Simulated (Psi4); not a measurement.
**InSiNH6 (SMILES N[SiH2][InH2]): CCSD/def2-SVP (core potential)**

What is the energy change on altering one bond length of InSiNH6 at CCSD/def2-SVP (core potential)? Input form: an ASE script.

The results are computed with Psi4 1.11.

2 further runs of the same task are left out: 2 set aside as unsound or not needed. Runs told in other sessions of the task aren't counted.

## (1) The structure to begin with

The species is InSiNH6 (9 atoms), meant as a singlet with charge 0. SMILES: `N[SiH2][InH2]`. The shape is that of a PBE0-D4/def2-TZVP optimisation. This is one conformer, not always the lowest.

Bond lengths: N1–Si2 1.729 Å, Si2–In3 2.572 Å, N1–H4 1.007 Å, N1–H5 1.008 Å, Si2–H6 1.491 Å, Si2–H7 1.501 Å, In3–H8 1.735 Å, In3–H9 1.730 Å. Some angles: N1–Si2–In3 109.0°, N1–Si2–H6 107.5°, N1–Si2–H7 115.0°, In3–Si2–H6 111.6°, In3–Si2–H7 108.8°, Si2–N1–H4 119.3°, Si2–N1–H5 120.1°, Si2–In3–H8 120.6°, Si2–In3–H9 122.7°, H6–Si2–H7 104.9°.

## (2) The energy at CCSD/def2-SVP (core potential)

run.py

```python
import numpy as np
from ase.calculators.psi4 import Psi4
from ase import Atoms

atoms = Atoms(['N', 'Si', 'In', 'H', 'H', 'H', 'H', 'H', 'H'], positions=[
    [-0.891500, 0.591400, -1.336400],
    [0.373800, 0.744000, -0.168700],
    [0.267200, -1.255400, 1.446100],
    [-1.095600, -0.314200, -1.726600],
    [-1.035700, 1.316000, -2.022500],
    [0.170000, 2.036500, 0.545200],
    [1.758900, 0.832100, -0.740700],
    [-0.551200, -2.716800, 0.991900],
    [1.004100, -1.233700, 3.011600],
])
calc = Psi4(atoms=atoms, method='ccsd', basis='def2-SVP', memory='2200MB', num_threads=1, charge=0, multiplicity=1, label='calc', reference='rhf')
calc.psi4.set_options({'puream': True, 'e_convergence': 1e-09, 'd_convergence': 1e-08, 'scf_type': 'pk', 'num_frozen_docc': 10})
atoms.calc = calc

print(f'energy: {atoms.get_potential_energy():.6f} eV')
```

Run with:

```
$ python run.py
```

calc.dat:

```text
[...]
    !!!  WARNING: ECP capability is in beta. Please check occupations closely.  !!!
[...]
  Running in c1 symmetry.
[...]
  Nuclear repulsion =  171.526686821222199
[...]
  Multiplicity = 1
[...]
  Nalpha       = 24
  Nbeta        = 24
[...]
    Number of basis functions: 88
[...]
   @RHF iter   1:  -535.84413404422799   -1.51054e+00   4.69337e-03 DIIS/ADIIS
[...]
   @RHF iter  11:  -535.93847590024257   -5.57066e-12   3.50959e-09 DIIS
[...]
    Orbital Energies [Eh]
    ---------------------
    Doubly Occupied:
       1A    -68.756160     2A    -15.534834     3A     -6.124650
       4A     -5.380586     5A     -4.235321     6A     -4.235051
       7A     -4.234585     8A     -3.641422     9A     -3.631946
      10A     -3.631743    11A     -1.117492    12A     -1.028362
      13A     -1.021535    14A     -1.020983    15A     -1.017751
      16A     -1.014816    17A     -0.705314    18A     -0.654639
      19A     -0.552059    20A     -0.530507    21A     -0.484999
      22A     -0.401485    23A     -0.396196    24A     -0.344723
[...]
  @RHF Final Energy:  -535.93847590024257
   => Energetics <=
    Nuclear Repulsion Energy =            171.5266868212221993
    One-Electron Energy =               -1155.5360088852823992
    Two-Electron Energy =                 448.0708461638175208
    Total Energy =                       -535.9384759002425653
[...]
 Multipole Moments:
 ------------------------------------------------------------------------------------
     Multipole            Electronic (a.u.)      Nuclear  (a.u.)        Total (a.u.)
 ------------------------------------------------------------------------------------
 L = 1.  Multiply by 2.5417464519 to convert [e a0] to [Debye]
 Dipole X            :          6.8395413           -6.9317618           -0.0922204
 Dipole Y            :        -41.6848507           41.6890252            0.0041745
 Dipole Z            :         43.5869595          -44.1356534           -0.5486938
 Magnitude           :                                                    0.5564054
[...]
      * MP2 total energy                      = -536.302175791038394
[...]
      * CCSD total energy                     = -536.350075748046152
```

Standard output:

```text
energy: -14594.828955 eV
```

Wall time 16 s (1 thread of AMD EPYC 9R45 (Zen 5), shared host); peak memory 0.54 GiB.

## (3) The distorted shape, same level

h6innsi.xyz

```xyz
9
H6InNSi
N     -1.081293     0.568510    -1.511553
Si     0.373800     0.744000    -0.168700
In     0.267200    -1.255400     1.446100
H     -1.285393    -0.337090    -1.901753
H     -1.225493     1.293110    -2.197653
H      0.170000     2.036500     0.545200
H      1.758900     0.832100    -0.740700
H     -0.551200    -2.716800     0.991900
H      1.004100    -1.233700     3.011600
```

run.py

```python
import numpy as np
from ase.calculators.psi4 import Psi4
from ase.io import read

atoms = read('h6innsi.xyz')
calc = Psi4(atoms=atoms, method='ccsd', basis='def2-SVP', memory='2200MB', num_threads=1, charge=0, multiplicity=1, label='calc')
calc.psi4.set_options({'puream': True, 'e_convergence': 1e-09, 'd_convergence': 1e-08, 'scf_type': 'pk', 'num_frozen_docc': 10})
atoms.calc = calc

print(f'energy: {atoms.get_potential_energy():.6f} eV')
```

Run with:

```
$ python run.py
```

calc.dat:

```text
[...]
    !!!  WARNING: ECP capability is in beta. Please check occupations closely.  !!!
[...]
  Running in c1 symmetry.
[...]
  Nuclear repulsion =  165.300744294457957
[...]
  Multiplicity = 1
[...]
  Nalpha       = 24
  Nbeta        = 24
[...]
    Number of basis functions: 88
[...]
   @RHF iter   1:  -535.82391765288264   -1.77771e+00   4.62529e-03 ADIIS/DIIS
[...]
   @RHF iter  11:  -535.91573260768109   -1.93268e-11   7.53067e-09 DIIS
[...]
    Orbital Energies [Eh]
    ---------------------
    Doubly Occupied:
       1A    -68.778918     2A    -15.528704     3A     -6.143308
       4A     -5.388026     5A     -4.253936     6A     -4.253629
       7A     -4.252948     8A     -3.648895     9A     -3.639610
      10A     -3.639082    11A     -1.071779    12A     -1.035762
      13A     -1.029173    14A     -1.028250    15A     -1.025175
      16A     -1.022406    17A     -0.696460    18A     -0.623504
      19A     -0.541527    20A     -0.509880    21A     -0.480111
      22A     -0.401838    23A     -0.380058    24A     -0.356088
[...]
  @RHF Final Energy:  -535.91573260768109
   => Energetics <=
    Nuclear Repulsion Energy =            165.3007442944579566
    One-Electron Energy =               -1142.9748233038937997
    Two-Electron Energy =                 441.7583464017548067
    Total Energy =                       -535.9157326076810932
[...]
 Multipole Moments:
 ------------------------------------------------------------------------------------
     Multipole            Electronic (a.u.)      Nuclear  (a.u.)        Total (a.u.)
 ------------------------------------------------------------------------------------
 L = 1.  Multiply by 2.5417464519 to convert [e a0] to [Debye]
 Dipole X            :          8.6878141           -8.4671095            0.2207046
 Dipole Y            :        -41.5367739           41.5038544           -0.0329195
 Dipole Z            :         45.3521168          -45.5525695           -0.2004527
 Magnitude           :                                                    0.2999591
[...]
      * MP2 total energy                      = -536.281462584157111
[...]
      * CCSD total energy                     = -536.329936650008449
```

Standard output:

```text
energy: -14594.280943 eV
```

It took 15 s on 1 thread of AMD EPYC 9R45 (Zen 5), shared host; peak memory 0.54 GiB.

## (4) Summary of results

At CCSD/def2-SVP (core potential), 10 core orbitals frozen:

```
                                                          quantity          value
                                         first shape: total energy  -536.35008 Eh
                  first shape: HOMO energy (Hartree–Fock orbitals)       -9.38 eV
                  first shape: LUMO energy (Hartree–Fock orbitals)        0.64 eV
                first shape: HOMO–LUMO gap (Hartree–Fock orbitals)       10.02 eV
         first shape: correlation energy (10 core orbitals frozen)     -411.6 mEh
                                        first shape: T1 diagnostic          0.010
                                     distorted shape: total energy  -536.32994 Eh
              distorted shape: HOMO energy (Hartree–Fock orbitals)       -9.69 eV
              distorted shape: LUMO energy (Hartree–Fock orbitals)        0.51 eV
            distorted shape: HOMO–LUMO gap (Hartree–Fock orbitals)       10.20 eV
     distorted shape: correlation energy (10 core orbitals frozen)     -414.2 mEh
                                    distorted shape: T1 diagnostic          0.011
energy change with the N1–Si2 bond stretched from 1.729 to 1.988 Å       0.548 eV
```

What this shows: With the N1–Si2 bond stretched from 1.729 to 1.988 Å the energy rises by 0.55 eV (52.9 kJ/mol). The first shape isn't relaxed at this level, so the change isn't measured from a minimum.
